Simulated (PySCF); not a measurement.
# C3H12GeN2: runs on many settings, part 2 of 2

PySCF 2.14.0. Atoms count from 0. Earlier steps stand in the parts before.

**5. Shielding tensors: HCTH407/3-21G**

The job: settings as JSON, then the geometry in Å.

```
{"job": {"kind": "nmr", "xc": "HCTH407", "basis": "3-21G", "pop": true}, "charge": 0, "multiplicity": 1}
C     -0.990528     1.770553    -0.125147
N     -0.851395     0.425798     0.384487
Ge    -1.413403    -0.943970    -0.695201
C      0.345456     0.217749     1.155425
C      1.571540    -0.090110     0.287286
N      1.292066    -1.320216    -0.433607
H     -1.937347     1.841844    -0.659875
H     -1.006085     2.481785     0.705962
H     -0.188137     2.068470    -0.812221
H     -2.872378    -0.596996    -0.892431
H     -1.331101    -2.205496     0.094545
H     -0.843641    -1.097062    -2.079401
H      0.540881     1.097715     1.776411
H      0.173895    -0.640189     1.813845
H      2.473871    -0.145790     0.914400
H      1.705455     0.713692    -0.439890
H      1.379117    -2.114077     0.192727
H      1.942976    -1.457382    -1.198975
```

Method: GIAO HCTH407/3-21G NMR shielding, non-relativistic, gas phase.

The log of the run:

```text
coarse grid: 62864 points
cycle   1  E = -2297.7553126601  dE = -1.478e+00  |g| = 5.268e-01  |ddm| = 3.793e+00
cycle   2  E = -2297.6103801273  dE =  1.449e-01  |g| = 9.351e-01  |ddm| = 2.249e+00
cycle   3  E = -2297.8290874358  dE = -2.187e-01  |g| = 1.212e-01  |ddm| = 1.541e+00
cycle   4  E = -2297.8321389428  dE = -3.052e-03  |g| = 4.837e-02  |ddm| = 1.892e-01
cycle   5  E = -2297.8326423925  dE = -5.034e-04  |g| = 1.024e-02  |ddm| = 6.966e-02
cycle   6  E = -2297.8326656776  dE = -2.329e-05  |g| = 3.553e-03  |ddm| = 1.649e-02
cycle   7  E = -2297.8326688999  dE = -3.222e-06  |g| = 5.678e-04  |ddm| = 4.723e-03
final grid: 133112 points
cycle   8  E = -2297.8327966517  dE = -1.383e-07  |g| = 1.068e-03  |ddm| = 3.571e-03
cycle   9  E = -2297.8327963721  dE =  2.796e-07  |g| = 1.528e-03  |ddm| = 3.227e-03
cycle  10  E = -2297.8327969563  dE = -5.841e-07  |g| = 1.393e-04  |ddm| = 1.824e-03
cycle  11  E = -2297.8327969610  dE = -4.744e-09  |g| = 3.186e-05  |ddm| = 1.975e-04
cycle  12  E = -2297.8327969613  dE = -2.565e-10  |g| = 6.010e-06  |ddm| = 5.492e-05
converged SCF energy = -2297.8327969613

GIAO shielding tensors (ppm)
atom      isotropic    diamagn.    paramagn.     s11        s22        s33       span
  0 C      167.271     244.377     -77.106    143.422    153.909    204.482     61.061
  1 N      265.450     314.614     -49.164    232.164    266.952    297.234     65.070
  2 Ge    1949.953    2734.956    -785.003   1868.088   1892.350   2089.422    221.334
  3 C      153.107     239.825     -86.717    134.524    145.883    178.915     44.392
  4 C      166.665     243.263     -76.598    143.348    167.691    188.954     45.606
  5 N      232.010     306.599     -74.589    214.100    229.969    251.961     37.861
  6 H       30.251      30.183       0.068     24.513     28.859     37.381     12.868
  7 H       30.624      30.197       0.427     25.746     27.645     38.482     12.736
  8 H       30.346      29.090       1.257     25.405     28.316     37.318     11.912
  9 H       28.385      30.062      -1.676     20.797     24.033     40.325     19.529
 10 H       28.825      30.511      -1.686     21.940     24.786     39.748     17.808
 11 H       28.186      29.228      -1.043     20.460     24.951     39.146     18.686
 12 H       30.449      31.487      -1.038     25.774     29.202     36.371     10.597
 13 H       30.038      30.992      -0.954     25.109     28.175     36.831     11.722
 14 H       30.454      31.424      -0.971     24.113     28.973     38.274     14.161
 15 H       29.890      29.430       0.461     25.495     29.371     34.806      9.311
 16 H       33.299      31.161       2.139     28.122     30.093     41.683     13.560
 17 H       32.469      30.706       1.762     25.824     29.065     42.516     16.692
```

Wall time 40 s (1 thread of Intel Xeon at 2.50GHz, shared host).

The references, computed at this level on geometries of the same kind, shield at (ppm): 1H TMS 33.27, 13C TMS 204.9, 15N NH3 263.9. Their shielding less the atom's gives the shift. The references are single molecules in the gas phase, so shifts against H2O, NH3, PH3, H3PO4 or CFCl3 are not on the usual liquid scales and can be off by tens of ppm. Atoms listed in one row are averaged.

| atoms | environment | σ (ppm) | δ (ppm) |
| --- | --- | --- | --- |
| C3 | sp3 CH2 bonded to N | 153.1 | 51.8 |
| C4 | sp3 CH2 bonded to N | 166.7 | 38.3 |
| C0 | methyl carbon bonded to N | 167.3 | 37.7 |
| H9, H10, H11 | hydrogen on a germanium bonded to N | 28.47 | 4.80 |
| H14, H15 | hydrogen on an sp3 CH2 bonded to N | 30.17 | 3.10 |
| H12, H13 | hydrogen on an sp3 CH2 bonded to N | 30.24 | 3.03 |
| H6, H7, H8 | hydrogen on a methyl carbon bonded to N | 30.41 | 2.86 |
| H16, H17 | hydrogen on an amine nitrogen | 32.88 | 0.39 |
| N5 | amine nitrogen | 232.0 | 31.9 |
| N1 | nitrogen bonded to 2 C, Ge | 265.4 | -1.5 |
| Ge2 | germanium bonded to N, 3 H | 1950 | – |

The run also stored atomic charges by several schemes (e):

| atoms | Mulliken | IAO | Hirshfeld | ESP fit |
| --- | --- | --- | --- | --- |
| C0 | -0.43 | -0.32 | -0.04 | -0.50 |
| N1 | -0.69 | -0.44 | -0.18 | -0.28 |
| Ge2 | 0.72 | 0.62 | 0.31 | 0.48 |
| C3 | -0.23 | -0.17 | -0.01 | -0.36 |
| C4 | -0.29 | -0.19 | -0.01 | 0.29 |
| N5 | -0.65 | -0.52 | -0.15 | -0.63 |

Mayer bond orders: C0–N1 0.95, N1–Ge2 0.83, N1–C3 0.97, C3–C4 0.87, C4–N5 0.92.

**6. J couplings: PBE0/cc-pVDZ-PP**

Settings changed since step 5:

```diff
@@ -1,2 +1,2 @@
-{"job": {"kind": "nmr", "xc": "HCTH407", "basis": "3-21G", "pop": true}, "charge": 0, "multiplicity": 1}
+{"job": {"kind": "j", "xc": "PBE0", "basis": "cc-pVDZ-PP", "scf": {"diis": false, "max_cycle": 59}}, "charge": 0, "multiplicity": 1}
 C     -0.990528     1.770553    -0.125147
```

Level: PBE0/cc-pVDZ-PP.

The log of the run:

```text
KeyError: 'Element c (Z=6) not found in basis cc-pVDZ-PP version 0'
```

Run time: 0.03 s. Hardware: 1 thread of Intel Xeon at 2.50GHz, shared host.

**What went wrong.** The basis cc-pVDZ-PP has no functions for an element of the molecule, so the input was refused before any integral. Cure: choose a basis that covers all elements.

**7. Results**

This closing draws on all 2 parts.

```
                                                              quantity                                            value
                            largest coupling of the table (PW91/3-21G)                         1J(C,H) C3–H12, 103.8 Hz
                                13C shifts against TMS (HCTH407/3-21G)                             51.8, 38.3, 37.7 ppm
1H shifts against TMS (HCTH407/3-21G, means over atoms taken as alike)                 4.80, 3.10, 3.03, 2.86, 0.39 ppm
                                15N shifts against NH3 (HCTH407/3-21G)                                   31.9, -1.5 ppm
                                      shieldings of Ge (HCTH407/3-21G)                                   Ge2 1950.0 ppm
                                         property runs in this session  5, of which 2 failed and 1 gave unsound results
```

In words: Single values in the summary come from the first run of each kind that ended normally (HCTH407/3-21G; PW91/3-21G), which need not be the best level. Of the pairs tabulated at PW91/3-21G, C3–H12 (mean over like pairs) couples most strongly (103.8 Hz; Fermi contact 101.9 Hz). Couplings across rotatable bonds belong to this one conformer; where others are populated, the observed values are averages, and the simulated multiplets take (2 J gauche + J anti)/3 across rotating chain bonds. At HCTH407/3-21G: Shielding is most anisotropic at Ge2 (span 221 ppm, paramagnetic term -785 ppm). Spin-orbit coupling is left out, which matters for shieldings and couplings at and beside the heavy atoms. Couplings from bases without tight functions are rough.
